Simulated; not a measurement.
C3H6SSe, SMILES [SeH]C1CCS1, energies of removing a hydrogen

Program: an electronic-structure code, Python API.

`run_bde.py`
```python
"""Cost of removing each kind of hydrogen from C3H6SSe, fragments frozen."""

import dft


def energy(molecule, charge=0, unpaired=0):
    calc = molecule.calculation().basis(gaussian="def2-SVP").functional("r2scan", dispersion="d3bj")
    if charge:
        calc = calc.charge(charge)
    if unpaired:
        calc = calc.spin("collinear", total=unpaired)
    return calc.run(threads=1, backend="cpu").report["free_energy_ev"]

def without(molecule, index):
    rest = dft.Crystal.molecule()
    for i, site in enumerate(molecule.cartesian_sites):
        if i != index:
            rest = rest.atom(site.symbol, site.position_ang)
    return rest

system = (
    dft.Crystal.molecule()
    .atom("Se", (-0.1345, 2.3151, 0.4288))
    .atom("C", (-0.6842, 0.5867, -0.2327))
    .atom("C", (0.0228, -0.5274, 0.4726))
    .atom("C", (0.8769, -0.9646, -0.7596))
    .atom("S", (0.0705, 0.2652, -1.8755))
    .atom("H", (-0.8973, 2.1121, 1.7504))
    .atom("H", (-1.7537, 0.4371, -0.2469))
    .atom("H", (-0.6026, -1.2956, 0.8482))
    .atom("H", (0.7498, -0.1496, 1.3208))
    .atom("H", (0.5272, -2.0032, -1.0452))
    .atom("H", (1.8904, -0.8327, -0.6402))
)

whole = energy(system, 0)
hydrogen = energy(dft.Crystal.molecule().atom("H", (0, 0, 0)), 0, 1)
print(f"E(molecule) = {whole:.5f} eV, E(H) = {hydrogen:.5f} eV")
for index in [5, 6, 8]:
    radical = energy(without(system, index), 0, 1)
    print(f"H{index}: homolysis {23.060548 * (radical + hydrogen - whole):.1f} kcal/mol")
    anion = energy(without(system, index), -1)
    print(f"H{index}: loss of a proton {23.060548 * (anion - whole):.1f} kcal/mol")
```

```console
$ python run_bde.py
DeckWarning: the engine holds no damping parameters fitted to this dispersion correction and functional, so the run takes those fitted to r2scan beside the three-body term, which d3bj leaves out (hamiltonian.dispersion, under Limitations)
E(molecule) = -79376.06544 eV, E(H) = -13.58417 eV
H5: homolysis 77.9 kcal/mol
H5: loss of a proton 355.5 kcal/mol
H6: homolysis 96.8 kcal/mol
H6: loss of a proton 407.8 kcal/mol
H8: homolysis 102.6 kcal/mol
H8: loss of a proton 412.2 kcal/mol
```
(Warnings from the package without file and line.)

Caveats:
- Total energies depend on the basis set; only differences at equal settings carry meaning.
- The geometry is a force-field or estimated start, not a minimum of this method, and the basis set is short of its limit. All parts are taken at fixed geometry, without zero-point energy.
- The spin-orbit lowering of heavy atoms is left out.
- Anions want diffuse functions, which this basis lacks.
- A dispersion term here runs with damping parameters fitted for another variant or functional.
- Run time: 2.3 min on 1 thread of Arm Neoverse V2 (shared host), peak memory 0.41 GiB.
